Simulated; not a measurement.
# ZrC4: from a guess to a relaxed structure

Aim: relax a trial structure of ZrC4 and see where it ends.

Method: DFT PBE, scalar-relativistic, plane waves, PAW.

**1. The structure to begin with**

The structure is tetragonal, space group I4/m (No. 87). Conventional cell: a = 5.756 Å, b = 5.756 Å, c = 3.611 Å, α = 90.00°, β = 90.00°, γ = 90.00°. Zr (site symmetry 4/m) has 12 C at 2.56 to 2.57 Å as nearest neighbours. C (site symmetry m) has 3 Zr at 2.56 to 2.57 Å and 9 C at 2.56 to 2.57 Å as nearest neighbours.

Coordinates:

```cif
data_structure
_symmetry_space_group_name_H-M 'I4/m'
_symmetry_Int_Tables_number 87
_cell_length_a 5.7563
_cell_length_b 5.7563
_cell_length_c 3.6112
_cell_angle_alpha 90.000
_cell_angle_beta 90.000
_cell_angle_gamma 90.000
_cell_volume 119.66
loop_
_atom_site_label
_atom_site_type_symbol
_atom_site_symmetry_multiplicity
_atom_site_Wyckoff_symbol
_atom_site_fract_x
_atom_site_fract_y
_atom_site_fract_z
_atom_site_occupancy
Zr1 Zr 2 a 0.00000 0.00000 0.00000 1
C1 C 8 h 0.20000 0.60000 0.00000 1
```

A structure generator made this guess: species swapped into a database cell of HoAu4 (I4/m, No. 87), with Zr on the Ho sites and C on the Au sites. Its size is a rough estimate.

**2. The guess as it stands, on a coarse mesh**

Input file input.yaml:

```yaml
crystal:
  lattice:
    - [-2.8781456, 2.8781456, 1.80560003]
    - [2.8781456, -2.8781456, 1.80560003]
    - [2.8781456, 2.8781456, -1.80560003]
  atoms:
    - { symbol: Zr, position: [0.0, 0.0, 0.0] }
    - { symbol: C, position: [0.40000001, 0.20000001, 0.60000002] }
    - { symbol: C, position: [0.20000001, 0.59999999, 0.8] }
    - { symbol: C, position: [0.59999999, 0.79999999, 0.39999998] }
    - { symbol: C, position: [0.79999999, 0.40000001, 0.2] }
basis:
  ecutwfc: 420
kpoints:
  mp_grid: { grid: [6, 6, 6] }
hamiltonian:
  xc: pbe
scf:
  occupations: { method: gaussian, width: 0.1 }
  lower_state_search: "off"
output:
  forces: true
  stress: true
  eigenvalues: true
```

Command:

```console
$ dft run input.yaml --threads 1 --pin off --max-ram 2048MiB --backend cpu --events-out ev --progress --plain --runs-dir out
```

The log of the run (excerpt; [...] marks lines left out):

```text
Warning: RAYON_NUM_THREADS=1 ignored (pool sized by the plan → 1); use --threads N
[...]
Pseudopotentials: kind: paw
Pseudopotential: Zr, paw, valence charge 12, recommended cutoff 420 eV (normal), Zr.paw
Pseudopotential: C, paw, valence charge 4, recommended cutoff 420 eV (normal), C.paw
Functional definition: PBE
[...]
Crystal: 5 atoms, lattice volume = 59.828 Å³
Basis set: ecut = 420 eV, 1207 PW (Γ), exchange–correlation on 60×60×60 points (8 copies of the dense FFT grid, shifted against one another)
Bands: 19, of which v1, the nominal top of the filled ones, is band 14 counted from 1 (13 counted from 0)
Symmetry: 8 space group operations
Space group: I4/m (ITA 87), of the structure as read, at distance tolerance 3.9e-5 Å
[...]
Fermi energy:    9.210286 eV
[...]
--- Forces (eV/Å), atoms counted from 1 ---
  atom   1  Zr    -0.00000000     0.00000000     0.00000000
  atom   2  C     -0.22243252    -0.61355371     0.00000000
  atom   3  C      0.61355371    -0.22243252     0.00000000
  atom   4  C      0.22243252     0.61355371     0.00000000
  atom   5  C     -0.61355371     0.22243252     0.00000000
[...]
--- Stress (GPa, compression-positive) ---
      -24.965483       0.000002       0.000000
       -0.000002     -24.965483      -0.000000
        0.000000       0.000000     -29.872883
  P = ⅓ Tr σ = -26.6013 GPa (-266.013 kbar)
--- Band table (eV; the first three rows and the last of 36) ---
  k-point 0: bands = ["-39.6890", "-17.6664", "-17.6664", "-17.6340", "-4.0689", "0.9884", "1.9295", "1.9295", "5.0226", "6.6338", "6.8734", "6.8734", "8.0800", "8.0800", "8.4840", "8.6609", "8.6860", "12.3671", "12.8363"]
[...]
```

Wall time 2.1 s (1 thread of Intel Xeon Platinum 8488C (Sapphire Rapids), shared host); peak memory 0.39 GiB.

From the probe: pressure -26.6 GPa, largest force 0.65 eV/Å, gap on this mesh none (metal). A guess like this is first relaxed loosely on the coarse mesh.

**3. Rough relaxation on the coarse mesh**

Edit input.yaml of step 2 so:

```diff
@@ -24 +24,6 @@
   eigenvalues: true
+relax:
+  adjacent_minimum: "off"
+  f_tol: 0.04
+  max_steps: 70
+  cell: { stress_tol: 0.4 }
```

Command:

```console
$ dft run input.yaml --threads 1 --pin off --max-ram 2048MiB --backend cpu --events-out ev --progress --plain --runs-dir out
```

The log of the run:

```text
Warning: RAYON_NUM_THREADS=1 ignored (pool sized by the plan → 1); use --threads N
Engine: dft, x86_64-unknown-linux-gnu
[... 4 set-up lines as earlier in the session ...]
  parameter kappa = 0.804
  parameter beta = 0.06672455060314922
  exchange = pbe_x(kappa = kappa, mu = beta*pi^2/3)
  correlation = pbe_c(beta = beta)
Crystal: 5 atoms, lattice volume = 59.828 Å³
Basis set: ecut = 420 eV, 1207 PW (Γ), exchange–correlation on 60×60×60 points (8 copies of the dense FFT grid, shifted against one another)
Bands: 19, of which v1, the nominal top of the filled ones, is band 14 counted from 1 (13 counted from 0)
[... 2 set-up lines as earlier in the session ...]
k-points: 36 of 216
Non-local potential: Zr, projectors of the file, l = 0: 3, l = 1: 2, l = 2: 2, l = 3: 2
Non-local potential: C, projectors of the file, l = 0: 2, l = 1: 2, l = 2: 1
PAW form: soft (Blöchl's): semilocal exchange-correlation on the pseudo side does not see the compensation charge
PAW one-centre angular grid: Zr, 590 points (default); XC on 64 Gauss nodes
PAW one-centre angular grid: C, 110 points (default); XC on 64 Gauss nodes
Initial density: superposition of atomic densities (neutral atoms: chi_scale 0, normalization atom), corrected by the library's trained network
Initial wavefunctions: pseudopotential atomic-orbital guess
Functional: x = pbe(κ = 0.804, μ = 0.2195149727645171), c = pbe(β = 0.06672455060314922)
SCF iter   1: F=—  HF=-5173.648725 eV  |F-HF|=—  |Δ(HF+E_count)|=         —  Δρ=3.94e-3  dr2=5.68e-3  ethr=1.77e-3  ⟨swp⟩=5.3  Hψ=2796  notcnv=0
preconditioner: auto → Kerker (q_TF=auto, 2.404 Å⁻¹)  [metal: Δε(μ)=0.047 eV  Ē_g=6.655 eV  σ=0.100 eV  W_gap=0.25  n_scr=16 (ndim 8)  ℏωp=21.5 eV  f_vac=0.000  D(μ)=2.21/eV (n_scr^D=16)]
SCF iter   2: F=—  HF=-5173.647746 eV  |F-HF|=—  |Δ(HF+E_count)|=   9.79e-4  Δρ=2.14e-3  dr2=1.81e-3  ethr=2.03e-5  ⟨swp⟩=1.9  Hψ=1158  notcnv=0
SCF iter   3: F=—  HF=-5173.647933 eV  |F-HF|=—  |Δ(HF+E_count)|=   1.86e-4  Δρ=3.10e-4  dr2=3.53e-5  ethr=6.47e-6  ⟨swp⟩=2.1  Hψ=979  notcnv=0
SCF iter   4: F=—  HF=-5173.647926 eV  |F-HF|=—  |Δ(HF+E_count)|=   6.93e-6  Δρ=9.17e-5  dr2=7.18e-6  ethr=1.26e-7  ⟨swp⟩=2.0  Hψ=1108  notcnv=0
SCF iter   5: F=—  HF=-5173.647925 eV  |F-HF|=—  |Δ(HF+E_count)|=   5.94e-7  Δρ=3.24e-5  dr2=7.47e-7  ethr=2.56e-8  ⟨swp⟩=2.4  Hψ=946  notcnv=0
SCF iter   6: F=-5173.647925 eV  HF=-5173.647925 eV  |F-HF|=6.28e-10  |Δ(HF+E_count)|=   6.21e-8  Δρ=5.56e-6  dr2=1.72e-8  ethr=3.57e-10  ⟨swp⟩=5.3  Hψ=2566  notcnv=0
SCF 1 converged in 6 iterations: F = -5173.647925 eV  dr2 = 1.72e-8
relax step   1: F+E_penalty+E_count = -5173.64792500 eV  Δ(F+E_penalty+E_count) = +0.000e0 eV  max|allowed force component| = 6.136e-1 eV/Å  Δτ_max = 0.0000 Å  P = -26.601 GPa  Ω = 59.828 Å³  (6 SCF iters, dr2 threshold 1.00e-7 eV, accepted)
Crystal: 5 atoms, lattice volume = 52.511 Å³
Basis set: ecut = 420 eV, 1021 PW (Γ), exchange–correlation on 60×60×60 points (8 copies of the dense FFT grid, shifted against one another)
Initial density: handed on by an earlier stage of this run
Initial wavefunctions: those handed on with the density
iter 1 solved again at ethr=6.27e-4 eV; its pass at ethr=3.10e-3 eV (dr2=1.76e-1 eV) is discarded
SCF iter   1: F=—  HF=-5174.843179 eV  |F-HF|=—  |Δ(HF+E_count)|=         —  Δρ=1.48e-2  dr2=1.75e-1  ethr=6.27e-4  ⟨swp⟩=1.0  Hψ=4446  notcnv=0
preconditioner: auto → Kerker (q_TF=auto, 2.457 Å⁻¹)  [metal: Δε(μ)=0.033 eV  Ē_g=7.250 eV  σ=0.100 eV  W_gap=0.18  n_scr=16 (ndim 8)  ℏωp=22.9 eV  f_vac=0.000  D(μ)=2.20/eV (n_scr^D=16)]
SCF iter   2: F=—  HF=-5174.812080 eV  |F-HF|=—  |Δ(HF+E_count)|=   3.11e-2  Δρ=7.73e-3  dr2=5.02e-2  ethr=6.26e-4  ⟨swp⟩=1.1  Hψ=687  notcnv=0
SCF iter   3: F=—  HF=-5174.798478 eV  |F-HF|=—  |Δ(HF+E_count)|=   1.36e-2  Δρ=1.43e-3  dr2=1.34e-3  ethr=1.79e-4  ⟨swp⟩=2.1  Hψ=921  notcnv=0
SCF iter   4: F=—  HF=-5174.798219 eV  |F-HF|=—  |Δ(HF+E_count)|=   2.59e-4  Δρ=3.33e-4  dr2=4.01e-5  ethr=4.78e-6  ⟨swp⟩=2.3  Hψ=953  notcnv=0
SCF iter   5: F=—  HF=-5174.798223 eV  |F-HF|=—  |Δ(HF+E_count)|=   4.27e-6  Δρ=4.97e-5  dr2=1.03e-6  ethr=1.43e-7  ⟨swp⟩=2.1  Hψ=1035  notcnv=0
SCF iter   6: F=-5174.798223 eV  HF=-5174.798223 eV  |F-HF|=8.61e-9  |Δ(HF+E_count)|=   3.06e-7  Δρ=7.95e-6  dr2=3.36e-8  ethr=1.79e-9  ⟨swp⟩=5.2  Hψ=3165  notcnv=0
SCF 2 converged in 6 iterations: F = -5174.798223 eV  dr2 = 3.36e-8
relax step   2: F+E_penalty+E_count = -5174.79822325 eV  Δ(F+E_penalty+E_count) = -1.150e0 eV  max|allowed force component| = 5.915e-1 eV/Å  Δτ_max = 0.0460 Å  P = -14.877 GPa  Ω = 52.511 Å³  energy of the carried Pulay correction = +1.419e-2 eV  (6 SCF iters, dr2 threshold 5.00e-7 eV, accepted)
Crystal: 5 atoms, lattice volume = 48.685 Å³
Basis set: ecut = 420 eV, 933 PW (Γ), exchange–correlation on 60×60×60 points (8 copies of the dense FFT grid, shifted against one another)
iter 1 solved again at ethr=4.61e-4 eV; its pass at ethr=3.10e-3 eV (dr2=1.29e-1 eV) is discarded
SCF iter   1: F=—  HF=-5175.435569 eV  |F-HF|=—  |Δ(HF+E_count)|=         —  Δρ=1.61e-2  dr2=1.29e-1  ethr=4.61e-4  ⟨swp⟩=1.0  Hψ=4476  notcnv=0
preconditioner: auto → Kerker (q_TF=auto, 2.488 Å⁻¹)  [metal: Δε(μ)=0.037 eV  Ē_g=12.543 eV  σ=0.100 eV  W_gap=0.20  n_scr=16 (ndim 8)  ℏωp=27.1 eV  f_vac=0.000  D(μ)=2.74/eV (n_scr^D=16)]
SCF iter   2: F=—  HF=-5175.413389 eV  |F-HF|=—  |Δ(HF+E_count)|=   2.22e-2  Δρ=8.24e-3  dr2=3.51e-2  ethr=4.61e-4  ⟨swp⟩=1.0  Hψ=684  notcnv=0
SCF iter   3: F=—  HF=-5175.404699 eV  |F-HF|=—  |Δ(HF+E_count)|=   8.69e-3  Δρ=1.20e-3  dr2=6.61e-4  ethr=1.25e-4  ⟨swp⟩=2.2  Hψ=935  notcnv=0
SCF iter   4: F=—  HF=-5175.404599 eV  |F-HF|=—  |Δ(HF+E_count)|=   9.94e-5  Δρ=2.30e-4  dr2=1.41e-5  ethr=2.36e-6  ⟨swp⟩=2.3  Hψ=986  notcnv=0
SCF iter   5: F=—  HF=-5175.404591 eV  |F-HF|=—  |Δ(HF+E_count)|=   8.23e-6  Δρ=3.72e-5  dr2=5.53e-7  ethr=5.05e-8  ⟨swp⟩=2.2  Hψ=1086  notcnv=0
SCF iter   6: F=-5175.404591 eV  HF=-5175.404591 eV  |F-HF|=7.03e-9  |Δ(HF+E_count)|=   1.40e-7  Δρ=6.07e-6  dr2=1.97e-8  ethr=1.79e-9  ⟨swp⟩=5.0  Hψ=2932  notcnv=0
SCF 3 converged in 6 iterations: F = -5175.404591 eV  dr2 = 1.97e-8
relax step   3: F+E_penalty+E_count = -5175.40459097 eV  Δ(F+E_penalty+E_count) = -6.064e-1 eV  max|allowed force component| = 6.907e-1 eV/Å  Δτ_max = 0.0682 Å  P = -6.475 GPa  Ω = 48.685 Å³  energy of the carried Pulay correction = +2.237e-2 eV  (6 SCF iters, dr2 threshold 5.00e-7 eV, accepted)
[... from here on, the SCF cycles and remarks between the steps are left out ...]
relax step   4: F+E_penalty+E_count = -5175.91889390 eV  Δ(F+E_penalty+E_count) = -5.143e-1 eV  max|allowed force component| = 7.914e-1 eV/Å  Δτ_max = 0.0734 Å  P = -3.132 GPa  Ω = 46.480 Å³  energy of the carried Pulay correction = +2.735e-2 eV  (6 SCF iters, dr2 threshold 5.00e-7 eV, accepted)
relax step   5: F+E_penalty+E_count = -5176.63673431 eV  Δ(F+E_penalty+E_count) = -7.178e-1 eV  max|allowed force component| = 1.271e0 eV/Å  Δτ_max = 0.1241 Å  P = +0.890 GPa  Ω = 44.043 Å³  energy of the carried Pulay correction = +3.311e-2 eV  (6 SCF iters, dr2 threshold 5.00e-7 eV, accepted)
relax step   6: F+E_penalty+E_count = -5177.43377084 eV  Δ(F+E_penalty+E_count) = -7.970e-1 eV  max|allowed force component| = 7.064e-1 eV/Å  Δτ_max = 0.1946 Å  P = +19.286 GPa  Ω = 41.149 Å³  energy of the carried Pulay correction = +4.031e-2 eV  (6 SCF iters, dr2 threshold 5.00e-7 eV, accepted)
relax step   7: F+E_penalty+E_count = -5178.66035975 eV  Δ(F+E_penalty+E_count) = -1.227e0 eV  max|allowed force component| = 2.309e-1 eV/Å  Δτ_max = 0.0802 Å  P = +14.635 GPa  Ω = 43.311 Å³  energy of the carried Pulay correction = +3.489e-2 eV  (6 SCF iters, dr2 threshold 5.00e-7 eV, accepted)
relax step   8: F+E_penalty+E_count = -5178.92909902 eV  Δ(F+E_penalty+E_count) = -2.687e-1 eV  max|allowed force component| = 3.953e-1 eV/Å  Δτ_max = 0.0184 Å  P = +3.719 GPa  Ω = 45.722 Å³  energy of the carried Pulay correction = +2.911e-2 eV  (6 SCF iters, dr2 threshold 5.00e-7 eV, accepted)
relax step   9: F+E_penalty+E_count = -5178.61367996 eV  Δ(F+E_penalty+E_count) = +3.154e-1 eV  max|allowed force component| = 1.724e0 eV/Å  Δτ_max = 0.0692 Å  P = -11.638 GPa  Ω = 47.959 Å³  energy of the carried Pulay correction = +2.399e-2 eV  (6 SCF iters, dr2 threshold 5.00e-7 eV, rejected (line search))
relax step  10: F+E_penalty+E_count = -5178.94960487 eV  Δ(F+E_penalty+E_count) = -2.051e-2 eV  max|allowed force component| = 5.103e-2 eV/Å  Δτ_max = 0.0075 Å  P = +1.223 GPa  Ω = 46.216 Å³  energy of the carried Pulay correction = +2.796e-2 eV  (8 SCF iters, accepted)
relax step  11: F+E_penalty+E_count = -5179.02481166 eV  Δ(F+E_penalty+E_count) = -7.521e-2 eV  max|allowed force component| = 1.044e0 eV/Å  Δτ_max = 0.0080 Å  P = -0.588 GPa  Ω = 47.202 Å³  energy of the carried Pulay correction = +2.570e-2 eV  (6 SCF iters, dr2 threshold 5.00e-7 eV, accepted)
relax step  12: F+E_penalty+E_count = -5179.32494690 eV  Δ(F+E_penalty+E_count) = -3.001e-1 eV  max|allowed force component| = 1.016e0 eV/Å  Δτ_max = 0.0209 Å  P = -1.651 GPa  Ω = 48.491 Å³  energy of the carried Pulay correction = +2.280e-2 eV  (6 SCF iters, dr2 threshold 5.00e-7 eV, accepted)
relax step  13: F+E_penalty+E_count = -5179.27015292 eV  Δ(F+E_penalty+E_count) = +5.479e-2 eV  max|allowed force component| = 1.529e0 eV/Å  Δτ_max = 0.0493 Å  P = +4.126 GPa  Ω = 50.103 Å³  energy of the carried Pulay correction = +1.927e-2 eV  (6 SCF iters, dr2 threshold 5.00e-7 eV, rejected (line search))
relax step  14: F+E_penalty+E_count = -5179.41107008 eV  Δ(F+E_penalty+E_count) = -8.612e-2 eV  max|allowed force component| = 1.786e-1 eV/Å  Δτ_max = 0.0209 Å  P = -0.308 GPa  Ω = 49.311 Å³  energy of the carried Pulay correction = +2.099e-2 eV  (7 SCF iters, accepted)
relax step  15: F+E_penalty+E_count = -5179.41182901 eV  Δ(F+E_penalty+E_count) = -7.589e-4 eV  max|allowed force component| = 1.134e-1 eV/Å  Δτ_max = 0.0143 Å  P = -0.220 GPa  Ω = 49.733 Å³  energy of the carried Pulay correction = +2.007e-2 eV  (5 SCF iters, dr2 threshold 5.00e-7 eV, accepted)
relax step  16: F+E_penalty+E_count = -5179.41341634 eV  Δ(F+E_penalty+E_count) = -1.587e-3 eV  max|allowed force component| = 2.302e-2 eV/Å  Δτ_max = 0.0031 Å  P = +0.043 GPa  Ω = 49.609 Å³  energy of the carried Pulay correction = +2.034e-2 eV  (4 SCF iters, dr2 threshold 5.00e-7 eV, accepted)
Initial wavefunctions: pseudopotential atomic-orbital guess (no wavefunctions were taken with the density)
iter 1 solved again at ethr=7.93e-8 eV; its pass at ethr=3.10e-3 eV (dr2=2.22e-5 eV) is discarded
SCF iter   1: F=—  HF=-5179.404062 eV  |F-HF|=—  |Δ(HF+E_count)|=         —  Δρ=4.95e-4  dr2=1.72e-5  ethr=7.93e-8  ⟨swp⟩=3.7  Hψ=4907  notcnv=0
preconditioner: auto → Kerker (q_TF=auto, 2.480 Å⁻¹)  [metal: Δε(μ)=0.015 eV  Ē_g=9.093 eV  σ=0.100 eV  W_gap=0.08  n_scr=16 (ndim 8)  ℏωp=23.6 eV  f_vac=0.000  D(μ)=2.02/eV (n_scr^D=16)]
SCF iter   2: F=—  HF=-5179.404089 eV  |F-HF|=—  |Δ(HF+E_count)|=   2.70e-5  Δρ=2.65e-4  dr2=4.26e-6  ethr=6.15e-8  ⟨swp⟩=2.1  Hψ=1054  notcnv=0
SCF iter   3: F=—  HF=-5179.404103 eV  |F-HF|=—  |Δ(HF+E_count)|=   1.41e-5  Δρ=2.91e-5  dr2=7.78e-8  ethr=1.52e-8  ⟨swp⟩=2.0  Hψ=1049  notcnv=0
SCF iter   4: F=—  HF=-5179.404104 eV  |F-HF|=—  |Δ(HF+E_count)|=   1.12e-6  Δρ=3.53e-6  dr2=7.85e-9  ethr=2.78e-10  ⟨swp⟩=2.0  Hψ=1029  notcnv=0
SCF iter   5: F=-5179.404104 eV  HF=-5179.404104 eV  |F-HF|=1.91e-11  |Δ(HF+E_count)|=  1.80e-10  Δρ=7.50e-7  dr2=3.04e-10  ethr=1.14e-11  ⟨swp⟩=4.0  Hψ=2166  notcnv=0
SCF 17 converged in 5 iterations: F = -5179.404104 eV  dr2 = 3.04e-10
relax step  17: F+E_penalty+E_count = -5179.40410397 eV  Δ(F+E_penalty+E_count) = +9.312e-3 eV  max|allowed force component| = 2.290e-2 eV/Å  Δτ_max = 0.0000 Å  P = -0.272 GPa  Ω = 49.609 Å³  stress off target by 2.89e-1 GPa  SCF on the basis re-selected at this cell (its energy is not comparable with the rows above)  (5 SCF iters)
basis re-selected at this cell: Δ(F+E_penalty+E_count) = +9.312e-3 eV, ΔP = -0.316 GPa vs the last step (what re-selecting the basis moved, of the pressure what is left beyond the Pulay correction that the steps carried, after the strain that the cell walked since its last selection, with what the two solves' SCF thresholds leave and, on support functions, any second-order correction that the steps lacked; it is no measure of the basis error at this ecutwfc). This SCF's stress stands 2.89e-1 GPa from its target on what of the cell is left free (relax.cell.stress_tol is 4.00e-1 GPa) and its largest allowed force component is 2.29e-2 eV/Å (relax.f_tol is 4.00e-2 eV/Å): within both
SCF converged after 5 iterations
Free energy (F): -5179.404104 eV
Harris-Foulkes:  -5179.404104 eV  (|F-HF|=1.91e-11)
Internal energy: -5179.394014 eV  (E = F + TS)
E sigma→0 (E₀):  -5179.399059 eV
Entropy (-TS):   -0.010090 eV (-2.018 meV/atom)
Fermi energy:    12.388037 eV
--- Per-component energies (eV) ---
  E_band       = -50.176636
  E_kinetic    = 674.609407
  E_local      = -882.584105  (includes V_loc(G=0)·N_el)
  E_nonlocal   = 188.754218
  E_hartree    = 248.551712
  E_xc         = -352.041721
  E_vxc        = -426.673011  (∫ρ·V_xc dr)
  E_paw        = -3346.534165  (= ΣΔE_a)
  E_vpaw       = -101.386651  (= ΣTr[D̂ρ^β])
  E_aug_tail   = 0.000045  (compensation charges beyond the density's cutoff)
  E_ewald      = -1710.149406
  E_smearing   = -0.010090  (= −TS)
  E_closure    = -0.000000  (closes the sum)
  Σ components = -5179.404104   (vs F -5179.404104, Δ=0.00e0)
--- Forces (eV/Å), atoms counted from 1 ---
  atom   1  Zr     0.00000000     0.00000000     0.00000000
  atom   2  C      0.00714980    -0.02289597     0.00000000
  atom   3  C      0.02289597     0.00714980     0.00000000
  atom   4  C     -0.00714980     0.02289597     0.00000000
  atom   5  C     -0.02289597    -0.00714980     0.00000000
  max |Σ_I F_I| component: 2.78e-17 eV/Å
--- Stress (GPa, compression-positive) ---
       -0.289334      -0.000000      -0.000000
        0.000000      -0.289334      -0.000000
        0.000000       0.000000      -0.238732
  P = ⅓ Tr σ = -0.2725 GPa (-2.725 kbar)
--- Band table (eV; the first three rows and the last of 36) ---
  k-point 0: bands = ["-37.1239", "-15.1310", "-15.1310", "-14.9904", "-6.2654", "3.3965", "4.4038", "5.0474", "5.0474", "6.0776", "6.8652", "10.4005", "11.2470", "11.2470", "11.3282", "11.4353", "11.4353", "16.7088", "17.9790"]
  k-point 1: bands = ["-37.1230", "-15.1612", "-15.1278", "-14.9928", "-6.1496", "3.3842", "3.7275", "4.2939", "4.8647", "6.7312", "8.0795", "10.1378", "10.3549", "11.5352", "11.7341", "11.9925", "12.8926", "16.2758", "17.2237"]
  k-point 2: bands = ["-37.1213", "-15.2205", "-15.1213", "-14.9976", "-5.9041", "2.4422", "3.4120", "4.0944", "4.4915", "7.4045", "9.3191", "9.9904", "10.6853", "12.3385", "12.4943", "13.0122", "14.2410", "15.5138", "15.7099"]
  k-point 35: bands = ["-37.1170", "-15.2085", "-15.2085", "-15.0113", "-5.8731", "3.1392", "3.2093", "3.2093", "4.0169", "8.1283", "9.3343", "10.8196", "12.3809", "12.3809", "12.9505", "12.9505", "14.3044", "15.0763", "15.9853"]
--- Relaxed structure (16 steps of the walk, 14 accepted, 1 SCFs on fresh bases) ---
  F+E_penalty+E_count = -5179.40410397 eV   max|allowed force component| = 2.290e-2 eV/Å   (the final SCF, on the basis selected at the relaxed cell)
  cell:  # Å, volume = 49.6091 Å³
    - [-2.6824966116490616, 2.6824966116490616, 1.7235470120101428]
    - [2.6824966116490616, -2.6824966116490616, 1.7235470120101428]
    - [2.6824966116490616, 2.6824966116490616, -1.7235470120101428]
  atoms:
    - { symbol: Zr, position: [-3.763525940556282e-34, 1.1494108841458185e-18, 1.1494108841458185e-18] }
    - { symbol: C, position: [0.42348630101122825, 0.11019754519312555, 0.5336838462043538] }
    - { symbol: C, position: [0.11019754519312565, 0.576513698988772, 0.6867112441818976] }
    - { symbol: C, position: [0.5765136989887718, 0.8898024548068744, 0.46631615379564617] }
    - { symbol: C, position: [0.8898024548068744, 0.42348630101122814, 0.3132887558181025] }
```

Run time: 41 s. Hardware: 1 thread of Intel Xeon Platinum 8488C (Sapphire Rapids), shared host; peak memory 0.41 GiB.

Relaxation path:

```
step  energy from step 1 (eV/cell)  largest force component (eV/Å)  pressure (GPa)  volume (Å³)
   1                        0.0000                          0.6136          -26.60        59.83
   2                       -1.1503                          0.5915          -14.88        52.51
   3                       -1.7567                          0.6907           -6.47        48.69
   4                       -2.2710                          0.7914           -3.13        46.48
   5                       -2.9888                          1.2706            0.89        44.04
   6                       -3.7858                          0.7064           19.29        41.15
   7                       -5.0124                          0.2309           14.64        43.31
   8                       -5.2812                          0.3953            3.72        45.72
   9                       -4.9658                          1.7245          -11.64        47.96
  10                       -5.3017                          0.0510            1.22        46.22
  11                       -5.3769                          1.0439           -0.59        47.20
  12                       -5.6770                          1.0155           -1.65        48.49
  13                       -5.6222                          1.5287            4.13        50.10
  14                       -5.7631                          0.1786           -0.31        49.31
  15                       -5.7639                          0.1134           -0.22        49.73
  16                       -5.7655                          0.0230            0.04        49.61
  17                       -5.7562                          0.0229           -0.27        49.61
```

Step 1 is the start. Step 17 repeats the geometry before it on a plane-wave basis chosen anew for that cell, so its energy need not be comparable with the rows above. Steps 9, 13 were tried and not accepted.

Lengths and angles in the start's conventional setting:

|  | before | after | change |
| --- | --- | --- | --- |
| a (Å) | 5.756 | 5.365 | -6.8 % |
| b (Å) | 5.756 | 5.365 | -6.8 % |
| c (Å) | 3.611 | 3.447 | -4.5 % |
| volume (Å³/atom) | 11.97 | 9.92 | -17.1 % |
| shortest distance (Å) | 2.564 | 1.439 | -43.9 % |
| space group (0.01 Å) | I4/m | I4/m | same |

Forces and stress were held to the start's 8 operations: a distortion of lower symmetry was not tested.

[end of part 1 of 3]
